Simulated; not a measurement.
**K3Na: energies, forces and stress near the listed structure**

A set of self-consistent runs on K3Na under moves of single atoms, distortions along a subgroup's directions, distortions that keep the symmetry, to map its energy surface near the listed cell.

Method: DFT PBEsol, scalar-relativistic, plane waves, PAW.

## 1. The starting structure

It takes space group Pm-3m (No. 221, cubic). The conventional cell has a = 6.369 Å, b = 6.369 Å, c = 6.369 Å, α = 90.00°, β = 90.00°, γ = 90.00°.

Structure file:

```cif
data_structure
_symmetry_space_group_name_H-M 'Pm-3m'
_symmetry_Int_Tables_number 221
_cell_length_a 6.3693
_cell_length_b 6.3693
_cell_length_c 6.3693
_cell_angle_alpha 90.000
_cell_angle_beta 90.000
_cell_angle_gamma 90.000
_cell_volume 258.39
loop_
_atom_site_label
_atom_site_type_symbol
_atom_site_symmetry_multiplicity
_atom_site_Wyckoff_symbol
_atom_site_fract_x
_atom_site_fract_y
_atom_site_fract_z
_atom_site_occupancy
K1 K 3 c 0.00000 0.50000 0.50000 1
Na1 Na 1 a 0.00000 0.00000 0.00000 1
```

The structure comes from the Materials Project (structure only).

## 2. A distortion of lower symmetry

The change: strain xx, yy, zz, yz, xz, xy = +2.3, +2.3, +2.3, +2.0, -2.0, +2.0 %; atoms moved by 0.06 Å root mean square, at most 0.07 Å.

input.yaml

```yaml
crystal:
  lattice:
    - [6.5162634248, 0.1273864628, -0.1273864628]
    - [0.1273864628, 6.5162634248, 0.1273864628]
    - [-0.1273864628, 0.1273864628, 6.5162634248]
  atoms:
    - { symbol: K, position: [0.0005786487, 0.4934905447, 0.491431478] }
    - { symbol: K, position: [0.491431478, -0.0005786487, 0.5065094553] }
    - { symbol: K, position: [0.5065094553, 0.508568522, 0.0005786487] }
    - { symbol: Na, position: [0.001480418, -0.001480418, 0.001480418] }
basis:
  ecutwfc: 420
kpoints:
  mp_grid: { grid: [6, 6, 6] }
hamiltonian:
  xc: pbesol
scf:
  occupations: { method: gaussian, width: 0.1 }
output:
  forces: true
  stress: true
  eigenvalues: true
```

Run with:

```sh
dft run input.yaml --threads 1 --pin off --max-ram 1331MiB --backend cpu --events-out ev --progress --plain --runs-dir out
```

## 3. A single atom displaced

input.yaml

```yaml
crystal:
  lattice:
    - [6.36932314, 0.0, 0.0]
    - [0.0, 6.36932314, 0.0]
    - [0.0, 0.0, 6.36932314]
  atoms:
    - { symbol: K, position: [0.0, 0.5, 0.5] }
    - { symbol: K, position: [0.5, 0.0, 0.5] }
    - { symbol: K, position: [0.5, 0.5, 0.0] }
    - { symbol: Na, position: [0.0, 0.0141302299, 0.0] }
basis:
  ecutwfc: 420
kpoints:
  mp_grid: { grid: [6, 6, 6] }
hamiltonian:
  xc: pbesol
scf:
  occupations: { method: gaussian, width: 0.1 }
output:
  forces: true
  stress: true
  eigenvalues: true
```

## 4. Strain and moves within the space group

input.yaml

```yaml
crystal:
  lattice:
    - [6.2371596848, 0.0, 0.0]
    - [0.0, 6.2371596848, 0.0]
    - [0.0, 0.0, 6.2371596848]
  atoms:
    - { symbol: K, position: [0.0, 0.5, 0.5] }
    - { symbol: K, position: [0.5, 0.0, 0.5] }
    - { symbol: K, position: [0.5, 0.5, 0.0] }
    - { symbol: Na, position: [0.0, 0.0, 0.0] }
basis:
  ecutwfc: 420
kpoints:
  mp_grid: { grid: [8, 8, 8] }
hamiltonian:
  xc: pbesol
scf:
  occupations: { method: gaussian, width: 0.1 }
output:
  forces: true
  stress: true
  eigenvalues: true
```

Q: Predict the outcome of this session. Wanted: for each run, case; energy; pressure; largest force.

**Answer**, as computed:

| step | case | energy (meV/atom) | pressure (GPa) | largest force (eV/Å) | gap on the mesh (eV) |
| --- | --- | --- | --- | --- | --- |
| 2 | a distortion of lower symmetry | +0.0 | -0.4 | 0.03 | 0.00 |
| 3 | a single atom displaced | -11.8 | -0.2 | 0.03 | 0.00 |
| 4 | strain and moves within the space group | -11.3* | 0.0 | 0.00 | 0.00 |

Energies are counted from step 2, with the smearing taken to zero; a star marks another k mesh, which blurs the difference by a few meV. A gap of 0.00 means a metal on the mesh.

**Reading.** The distorted cells of the listed formula and level are metallic on the mesh.

Time and hardware: 3 timed runs behind this (PBEsol single point; inputs of 4 atoms) took 4.5 to 8.7 s of wall time each, on one thread (processor not recorded). The program was a development build.
